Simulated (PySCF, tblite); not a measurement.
# C6H12GeOSi: geometry, infrared bands and NMR shifts

Wanted: the infrared bands and NMR shifts of C6H12GeOSi (`C=CC1=C[CH2][Ge@@H]([O][SiH3])[CH2]1`), by calculation.

Programs: tblite 0.8.0 and PySCF 2.14.0, with density-fitted response routines of our own. Each step states its level of theory. These are calculated values for one molecule in the gas phase, unless marked as measured. Atoms are numbered from 0 throughout.

**1. Starting geometry**

21 atoms, charge 0, multiplicity 1; geometry from: force field or distance geometry start.

Bonds of the start (Å): C0–C1 1.32, C1–C2 1.50, C2–C3 1.32, C3–C4 1.50, C4–Ge5 1.93, Ge5–O6 1.79, O6–Si7 1.72, Ge5–C8 1.92, C8–C2 1.50, C0–H9 1.07, C0–H10 1.09, C1–H11 1.09, C3–H12 1.10, C4–H13 1.11, C4–H14 1.11, Ge5–H15 1.56, Si7–H16 1.47, Si7–H17 1.46, Si7–H18 1.47, C8–H19 1.10, C8–H20 1.12.

**2. Geometry optimisation with GFN2-xTB**

What the job is given:

```
{"job": {"kind": "relax", "xc": "GFN2-xTB", "basis": "xTB"}, "charge": 0, "multiplicity": 1}
C     -3.070100     0.953600    -1.134800
C     -2.774000    -0.022100    -0.298800
C     -1.387800    -0.258900     0.223200
C     -1.157800    -1.256800     1.062700
C      0.229800    -1.485400     1.586600
Ge     1.281600    -0.114500     0.736800
O      2.457000    -0.833200    -0.413000
Si     3.379400     0.488900    -1.013300
C     -0.233400     0.610100    -0.184000
H     -2.340400     1.651200    -1.496200
H     -4.103500     1.071400    -1.472500
H     -3.569000    -0.689200     0.038400
H     -1.957300    -1.921500     1.409700
H      0.600000    -2.489100     1.278500
H      0.255800    -1.359000     2.684400
H      1.920500     0.864900     1.773500
H      4.355900    -0.015700    -1.986300
H      4.092700     1.143100     0.079900
H      2.490000     1.450500    -1.689400
H     -0.069500     0.559900    -1.275500
H     -0.408800     1.668700     0.141400
```

The run is started by

```
> OMP_NUM_THREADS=1 python probes_run.py task.json out
```

The driver reads the jobs from task.json and runs them one after another.

**Question.** This job is followed by: GFN2-xTB harmonic vibrations, gas phase; GIAO PBE0/pcSseg-1 NMR shielding, non-relativistic, gas phase. What will the session give for the following? strongest single infrared mode (GFN2-xTB); zero-point energy (GFN2-xTB); ¹³C shifts against TMS (PBE0/pcSseg-1); ¹H shifts against TMS (PBE0/pcSseg-1, means over atoms taken as alike); ⁷³Ge shifts against GeMe4 (PBE0/pcSseg-1); ¹⁷O shifts against H2O (PBE0/pcSseg-1); ²⁹Si shifts against TMS (PBE0/pcSseg-1).

As calculated:

| quantity | value |
| --- | --- |
| strongest single infrared mode (GFN2-xTB) | 1858 cm⁻¹, 487 km/mol |
| zero-point energy (GFN2-xTB) | 95.1 kcal/mol |
| ¹³C shifts against TMS (PBE0/pcSseg-1) | 148.9, 145.6, 140.6, 120.6, 24.9, 20.6 ppm |
| ¹H shifts against TMS (PBE0/pcSseg-1, means over atoms taken as alike) | 6.89, 6.30, 6.07, 5.50, 5.46, 5.00, 2.19, 2.00, 1.95, 1.69 ppm |
| ⁷³Ge shifts against GeMe4 (PBE0/pcSseg-1) | 79 ppm |
| ¹⁷O shifts against H2O (PBE0/pcSseg-1) | 11.2 ppm |
| ²⁹Si shifts against TMS (PBE0/pcSseg-1) | -41.4 ppm |

In words: Over 219 steps the energy fell by 0.779 eV; of the close pairs, Ge5–Si7 changed most, 2.798 to 3.174 Å. No mode is imaginary among the 57: a minimum at this level. The strongest single mode, at 1858 cm⁻¹, moves mainly H15. GFN2-xTB is a fitted tight-binding method: band positions and strengths are rough. Its intensities can rank the bands wrongly. At PBE0/pcSseg-1: The largest span, 218 ppm, is at C1, where the paramagnetic term is -210 ppm. Spin-orbit coupling is left out, which matters for shieldings and couplings at and beside the heavy atoms.

Wall time with 21 atoms in the input: PBE0/pcSseg-1 NMR shielding in PySCF, 62 s, on one thread of Arm Neoverse V1. The hosts were shared, so the times are rough.
